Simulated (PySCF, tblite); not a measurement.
# C4H12GeOSi: geometry, infrared bands and NMR shifts

Aim: predict the infrared bands and NMR shifts of C4H12GeOSi (`C[C@@H]([GeH3])[C@@H]1CO[SiH2]1`).

The runs use tblite 0.8.0 and PySCF 2.14.0, with density-fitted response routines of our own; the level of theory stands in each step. All values are computed, except where a source is named. Atoms count from 0, in the outputs and in this text.

**1. Starting geometry**

19 atoms, charge 0, multiplicity 1; geometry from: force field or distance geometry start.

Bonds of the start (Å): C0–C1 1.50, C1–Ge2 1.90, C1–C3 1.49, C3–C4 1.49, C4–O5 1.42, O5–Si6 1.71, Si6–C3 1.89, C0–H7 1.11, C0–H8 1.11, C0–H9 1.13, C1–H10 1.13, Ge2–H11 1.57, Ge2–H12 1.54, Ge2–H13 1.58, C3–H14 1.10, C4–H15 1.09, C4–H16 1.12, Si6–H17 1.44, Si6–H18 1.47.

**2. Geometry optimisation with GFN2-xTB**

Job settings and geometry (Å):

```
{"job": {"kind": "relax", "xc": "GFN2-xTB", "basis": "xTB"}, "charge": 0, "multiplicity": 1}
C     -1.235800     0.659100    -1.251500
C     -0.535400     0.331400     0.032900
Ge    -1.784800    -0.332000     1.306900
C      0.641000    -0.519500    -0.292600
C      1.534400    -1.015500     0.798400
O      2.752200    -0.501800     0.293000
Si     2.056900     0.620800    -0.792000
H     -0.623400     1.412300    -1.782900
H     -1.426800    -0.253100    -1.853800
H     -2.219900     1.138100    -0.969500
H     -0.157800     1.318900     0.422400
H     -2.785000    -1.366300     0.674000
H     -1.199200    -0.812900     2.649700
H     -2.711100     0.888700     1.671900
H      0.423000    -1.226800    -1.104000
H      1.377100    -0.672800     1.822000
H      1.637800    -2.132700     0.786700
H      2.420900     0.510500    -2.185100
H      1.826100     1.962900    -0.233900
```

On the command line:

```bash
$ OMP_NUM_THREADS=1 python probes_run.py task.json out
```

This one command runs all jobs of the session in turn.

The program printed:

```text
step      E/eV     max force
  0    -609.03271    2.188
  1    -609.28109    1.179
  2    -609.42027    0.743
  3    -609.49529    0.702
  4    -609.55256    0.623
  5    -609.59337    0.456
  6    -609.63063    0.532
  7    -609.66121    0.483
  8    -609.68775    0.401
  9    -609.70677    0.338
 10    -609.72221    0.349
 11    -609.73633    0.365
 12    -609.74951    0.273
 13    -609.76082    0.236
 14    -609.77004    0.216
 15    -609.77780    0.256
 16    -609.78524    0.209
 17    -609.79283    0.185
 18    -609.80037    0.196
 19    -609.80813    0.218
 20    -609.81656    0.229
 21    -609.82512    0.250
 22    -609.83272    0.197
 23    -609.83872    0.190
 24    -609.84350    0.165
 25    -609.84809    0.154
 26    -609.85288    0.143
 27    -609.85771    0.195
 28    -609.86234    0.199
 29    -609.86673    0.177
 30    -609.87129    0.168
 31    -609.87627    0.186
 32    -609.88105    0.202
 33    -609.88503    0.189
 34    -609.88852    0.147
 35    -609.89212    0.120
 36    -609.89569    0.111
 37    -609.89845    0.097
 38    -609.90004    0.079
 39    -609.90107    0.090
 40    -609.90210    0.089
 41    -609.90314    0.076
 42    -609.90404    0.076
 43    -609.90477    0.070
 44    -609.90548    0.071
 45    -609.90633    0.088
 46    -609.90733    0.089
 47    -609.90843    0.073
 48    -609.90941    0.093
 49    -609.91057    0.091
 50    -609.91174    0.079
 51    -609.91279    0.072
 52    -609.91379    0.077
 53    -609.91503    0.114
 54    -609.91654    0.118
 55    -609.91792    0.076
 56    -609.91887    0.076
 57    -609.91965    0.075
 58    -609.92063    0.089
 59    -609.92188    0.082
 60    -609.92302    0.077
 61    -609.92376    0.066
 62    -609.92431    0.062
 63    -609.92490    0.060
 64    -609.92549    0.054
 65    -609.92593    0.048
 66    -609.92623    0.039
 67    -609.92655    0.052
 68    -609.92703    0.062
 69    -609.92757    0.057
 70    -609.92801    0.051
 71    -609.92830    0.048
 72    -609.92857    0.046
 73    -609.92894    0.066
 74    -609.92933    0.065
 75    -609.92958    0.035
 76    -609.92968    0.020
 77    -609.92973    0.017
 78    -609.92979    0.022
 79    -609.92987    0.027
 80    -609.92996    0.022
 81    -609.93004    0.023
 82    -609.93010    0.018
 83    -609.93015    0.023
 84    -609.93023    0.028
 85    -609.93031    0.022
 86    -609.93036    0.018
 87    -609.93040    0.014
 88    -609.93043    0.014
 89    -609.93047    0.021
 90    -609.93051    0.020
 91    -609.93055    0.016
 92    -609.93058    0.015
 93    -609.93062    0.013
 94    -609.93065    0.016
 95    -609.93068    0.014
 96    -609.93069    0.008
```

The steps of the relaxation: (not every step is listed)

| step | energy from step 0 (eV) | largest force (eV/Å) |
| --- | --- | --- |
| 0 | 0.0000 | 2.1876 |
| 1 | -0.2484 | 1.1789 |
| 2 | -0.3876 | 0.7433 |
| 3 | -0.4626 | 0.7021 |
| 4 | -0.5199 | 0.6229 |
| 5 | -0.5607 | 0.4564 |
| 6 | -0.5979 | 0.5325 |
| 7 | -0.6285 | 0.4832 |
| 8 | -0.6550 | 0.4009 |
| 16 | -0.7525 | 0.2090 |
| 24 | -0.8108 | 0.1648 |
| 32 | -0.8483 | 0.2025 |
| 40 | -0.8694 | 0.0893 |
| 48 | -0.8767 | 0.0926 |
| 56 | -0.8862 | 0.0755 |
| 64 | -0.8928 | 0.0545 |
| 72 | -0.8959 | 0.0460 |
| 80 | -0.8973 | 0.0221 |
| 88 | -0.8977 | 0.0145 |
| 91 | -0.8978 | 0.0157 |
| 92 | -0.8979 | 0.0154 |
| 93 | -0.8979 | 0.0130 |
| 94 | -0.8979 | 0.0161 |
| 95 | -0.8980 | 0.0137 |
| 96 | -0.8980 | 0.0081 |

Distances of close pairs at the start and the end, largest changes first:

| bond | before (Å) | after (Å) | change (Å) |
| --- | --- | --- | --- |
| C1–Ge2 | 1.904 | 1.991 | +0.088 |
| Ge2–H13 | 1.575 | 1.500 | -0.075 |
| Ge2–H11 | 1.572 | 1.498 | -0.074 |
| O5–Si6 | 1.709 | 1.654 | -0.055 |
| Ge2–H12 | 1.542 | 1.496 | -0.045 |
| C0–H9 | 1.130 | 1.089 | -0.041 |
| C3–C4 | 1.495 | 1.532 | +0.037 |
| C1–H10 | 1.127 | 1.095 | -0.032 |

The end geometry stands in the next job.

**3. Vibrational analysis with GFN2-xTB**

Job settings and geometry (Å):

```
{"job": {"kind": "ir", "xc": "GFN2-xTB", "basis": "xTB"}, "charge": 0, "multiplicity": 1}
C     -1.303072     0.963998    -1.143658
C     -0.591094     0.445206     0.099245
Ge    -1.870996    -0.568025     1.239525
C      0.595529    -0.421870    -0.280792
C      1.532021    -0.790871     0.873753
O      2.759017    -0.221898     0.405729
Si     2.163218     0.413364    -1.000357
H     -0.609958     1.517627    -1.777091
H     -1.705579     0.134879    -1.724942
H     -2.127890     1.620691    -0.869021
H     -0.225573     1.302486     0.674292
H     -2.439286    -1.730525     0.485120
H     -1.255462    -1.125390     2.484458
H     -3.031536     0.276916     1.673678
H      0.249951    -1.306547    -0.818849
H      1.260293    -0.320152     1.822476
H      1.668858    -1.861993     1.032031
H      2.750736    -0.190529    -2.188105
H      2.171019     1.871883    -0.994952
```

The program printed:

```text
mode    cm-1     km/mol
  1      71.0      0.32
  2      93.5      1.37
  3     111.2      0.96
  4     113.8      3.12
  5     192.3      1.23
  6     220.4      0.38
  7     242.6      0.26
  8     279.6      0.11
  9     389.5      4.65
 10     423.1      2.34
 11     485.1     58.54
 12     498.9     60.83
 13     564.0    114.84
 14     566.6      6.91
 15     621.1      9.27
 16     658.5    235.09
 17     735.9    101.36
 18     772.1    670.59
 19     783.6      1.22
 20     841.2    153.16
 21     860.2    131.61
 22     866.1    129.99
 23     905.0     23.19
 24     965.7      4.70
 25    1013.8     42.24
 26    1017.4     20.34
 27    1056.8      6.08
 28    1100.6      8.38
 29    1125.1     32.88
 30    1141.1      4.12
 31    1171.7      2.33
 32    1214.2      4.19
 33    1263.8      2.59
 34    1282.0      7.74
 35    1336.6      2.43
 36    1411.3      4.03
 37    1483.9      0.41
 38    1489.2      3.27
 39    1500.1      1.84
 40    1958.2    177.88
 41    2049.9    481.22
 42    2062.4    471.83
 43    2297.8    420.85
 44    2325.7    227.15
 45    2907.8     43.51
 46    2931.4     33.52
 47    2943.5     61.93
 48    2964.6     55.22
 49    2997.0     59.02
 50    3002.4     45.59
 51    3009.3     17.88
```

Which atoms move in the most intense modes:

| cm⁻¹ | km/mol | atoms |
| --- | --- | --- |
| 658 | 235.1 | H18 46 %, H17 32 % |
| 772 | 670.6 | H13 21 %, H11 21 %, H12 21 %, H18 16 % |
| 841 | 153.2 | O5 41 %, Si6 19 % |
| 1958 | 177.9 | H13 44 %, H11 29 %, H12 26 % |
| 2050 | 481.2 | H13 53 %, H11 34 %, H12 11 % |
| 2062 | 471.8 | H12 62 %, H11 35 % |
| 2298 | 420.9 | H18 83 %, H17 13 % |
| 2326 | 227.2 | H17 84 %, H18 14 % |

**4. Shielding tensors: PBE0/pcSseg-1**

Settings changed since step 3:

```diff
@@ -1,2 +1,2 @@
-{"job": {"kind": "ir", "xc": "GFN2-xTB", "basis": "xTB"}, "charge": 0, "multiplicity": 1}
+{"job": {"kind": "nmr", "xc": "PBE0", "basis": "pcSseg-1"}, "charge": 0, "multiplicity": 1}
 C     -1.303072     0.963998    -1.143658
```

Method: GIAO PBE0/pcSseg-1 NMR shielding, non-relativistic, gas phase.

The program printed:

```text
coarse grid: 69392 points
cycle   1  E = -2600.2926498690  dE =  1.043e-01  |g| = 1.102e+00  |ddm| = 3.946e+00
cycle   2  E = -2600.1066711064  dE =  1.860e-01  |g| = 1.439e+00  |ddm| = 2.206e+00
cycle   3  E = -2600.4262663306  dE = -3.196e-01  |g| = 2.374e-01  |ddm| = 1.701e+00
cycle   4  E = -2600.4350768053  dE = -8.810e-03  |g| = 7.094e-02  |ddm| = 2.208e-01
cycle   5  E = -2600.4356810789  dE = -6.043e-04  |g| = 1.483e-02  |ddm| = 6.062e-02
cycle   6  E = -2600.4357298081  dE = -4.873e-05  |g| = 5.195e-03  |ddm| = 1.927e-02
cycle   7  E = -2600.4357358869  dE = -6.079e-06  |g| = 7.632e-04  |ddm| = 5.459e-03
final grid: 145472 points
cycle   8  E = -2600.4357516967  dE = -1.288e-07  |g| = 8.570e-04  |ddm| = 3.333e-03
cycle   9  E = -2600.4357516202  dE =  7.652e-08  |g| = 1.090e-03  |ddm| = 1.898e-03
cycle  10  E = -2600.4357518516  dE = -2.314e-07  |g| = 8.646e-05  |ddm| = 1.007e-03
cycle  11  E = -2600.4357518535  dE = -1.869e-09  |g| = 2.277e-05  |ddm| = 1.206e-04
cycle  12  E = -2600.4357518536  dE = -8.777e-11  |g| = 4.410e-06  |ddm| = 2.158e-05
converged SCF energy = -2600.4357518536

GIAO shielding tensors (ppm)
atom      isotropic    diamagn.    paramagn.     s11        s22        s33       span
  0 C      164.269     246.921     -82.652    148.041    158.142    186.624     38.583
  1 C      158.687     246.624     -87.937    146.555    159.344    170.163     23.608
  2 Ge    1559.997    2756.169   -1196.173   1456.506   1519.234   1704.250    247.745
  3 C      143.282     250.185    -106.903    105.967    155.881    167.999     62.033
  4 C      106.602     248.843    -142.242     74.707     91.623    153.475     78.767
  5 O      306.381     394.678     -88.297    272.175    283.972    362.997     90.822
  6 Si     329.724     880.042    -550.318    286.792    302.391    399.989    113.197
  7 H       30.648      30.662      -0.014     26.118     28.750     37.076     10.958
  8 H       30.754      30.721       0.032     26.856     28.972     36.432      9.576
  9 H       30.237      29.859       0.379     25.060     28.271     37.381     12.322
 10 H       29.861      33.154      -3.293     26.956     27.876     34.751      7.795
 11 H       28.658      30.076      -1.418     22.342     23.794     39.837     17.496
 12 H       28.220      29.943      -1.722     21.049     24.214     39.397     18.348
 13 H       28.212      29.597      -1.385     21.446     22.853     40.337     18.892
 14 H       29.294      33.392      -4.098     25.761     29.478     32.642      6.881
 15 H       27.128      31.999      -4.871     22.032     28.526     30.825      8.793
 16 H       26.649      30.590      -3.942     22.397     27.560     29.989      7.592
 17 H       25.813      29.487      -3.674     22.676     23.888     30.875      8.200
 18 H       26.028      30.041      -4.013     22.930     24.874     30.281      7.351
```

Wall time 80 s (1 thread of Arm Neoverse N1, shared host); peak memory 1 GiB.

Shifts follow as δ = σ(reference) − σ, with reference shieldings (ppm) from runs at the same level and on the same kind of geometry: ¹H TMS 31.72, ¹³C TMS 186.9, ²⁹Si TMS 349.2, ¹⁷O H2O 336.1, ⁷³Ge GeMe4 1331. The references are single molecules in the gas phase, so shifts against H2O, NH3, PH3, H3PO4 or CFCl3 are not on the usual liquid scales and can be off by tens of ppm. Atoms listed in one row are averaged.

| atoms | environment | σ (ppm) | δ (ppm) |
| --- | --- | --- | --- |
| C4 | sp3 CH2 bonded to O | 106.6 | 80.3 |
| C3 | sp3 CH bonded to Si | 143.3 | 43.6 |
| C1 | sp3 CH bonded to Ge | 158.7 | 28.2 |
| C0 | methyl carbon | 164.3 | 22.7 |
| H17 | hydrogen on a silicon bonded to C, O, in a 4-membered ring | 25.81 | 5.90 |
| H18 | hydrogen on a silicon bonded to C, O, in a 4-membered ring | 26.03 | 5.69 |
| H16 | hydrogen on an sp3 CH2 bonded to O | 26.65 | 5.07 |
| H15 | hydrogen on an sp3 CH2 bonded to O | 27.13 | 4.59 |
| H11, H12, H13 | hydrogen on a germanium bonded to C | 28.36 | 3.35 |
| H14 | hydrogen on an sp3 CH bonded to Si | 29.29 | 2.42 |
| H10 | hydrogen on an sp3 CH bonded to Ge | 29.86 | 1.86 |
| H7, H8, H9 | hydrogen on a methyl carbon | 30.55 | 1.17 |
| Ge2 | germanium bonded to C, 3 H | 1560 | -229 |
| O5 | oxygen bonded to C, Si, in a 4-membered ring | 306.4 | 29.7 |
| Si6 | silicon bonded to C, O, 2 H, in a 4-membered ring | 329.7 | 19.4 |

The run also stored atomic charges by several schemes (e):

| atoms | Mulliken | IAO | Hirshfeld | ESP fit |
| --- | --- | --- | --- | --- |
| C0 | -0.19 | -0.41 | -0.12 | -0.57 |
| C1 | -0.53 | -0.30 | -0.09 | 0.04 |
| Ge2 | 0.27 | 0.44 | 0.29 | 0.17 |
| C3 | -0.54 | -0.40 | -0.12 | -0.37 |
| C4 | 0.18 | -0.05 | 0.00 | 0.14 |
| O5 | -0.60 | -0.68 | -0.27 | -0.52 |
| Si6 | 0.82 | 0.99 | 0.42 | 0.77 |

Mayer bond orders: C0–C1 1.02, C1–Ge2 0.89, C1–C3 0.96, C3–C4 0.98, C4–O5 0.88, O5–Si6 1.03, Si6–C3 0.89.

Ring of atoms C3, C4, O5, Si6: NICS(0) -1.0, NICS(1) 0.4, NICS(1)zz 3.9 ppm (means of both faces).

**5. Results**

| quantity | value |
| --- | --- |
| strongest single infrared mode (GFN2-xTB) | 772 cm⁻¹, 671 km/mol |
| zero-point energy (GFN2-xTB) | 89.1 kcal/mol |
| ¹³C shifts against TMS (PBE0/pcSseg-1) | 80.3, 43.6, 28.2, 22.7 ppm |
| ¹H shifts against TMS (PBE0/pcSseg-1, means over atoms taken as alike) | 5.90, 5.69, 5.07, 4.59, 3.35, 2.42, 1.86, 1.17 ppm |
| ⁷³Ge shifts against GeMe4 (PBE0/pcSseg-1) | -229 ppm |
| ¹⁷O shifts against H2O (PBE0/pcSseg-1) | 29.7 ppm |
| ²⁹Si shifts against TMS (PBE0/pcSseg-1) | 19.4 ppm |

In words: The optimisation took 96 steps and gained 0.898 eV; among the close pairs (by a distance rule), C1–Ge2 changed most, from 1.904 to 1.991 Å. No mode is imaginary among the 51: a minimum at this level. The strongest single mode, at 772 cm⁻¹, is spread over several atoms, H13, H11, H12, H18 among them. GFN2-xTB is a fitted tight-binding method: band positions and strengths are rough. Its intensities can rank the bands wrongly. C4 (sp3 CH2 bonded to O) lies farthest downfield among carbon, at 80.3 ppm; deshielded by the electronegative neighbour. At PBE0/pcSseg-1: Shielding is most anisotropic at Ge2 (span 248 ppm, paramagnetic term -1196 ppm). Spin-orbit coupling is left out, which matters for shieldings and couplings at and beside the heavy atoms.
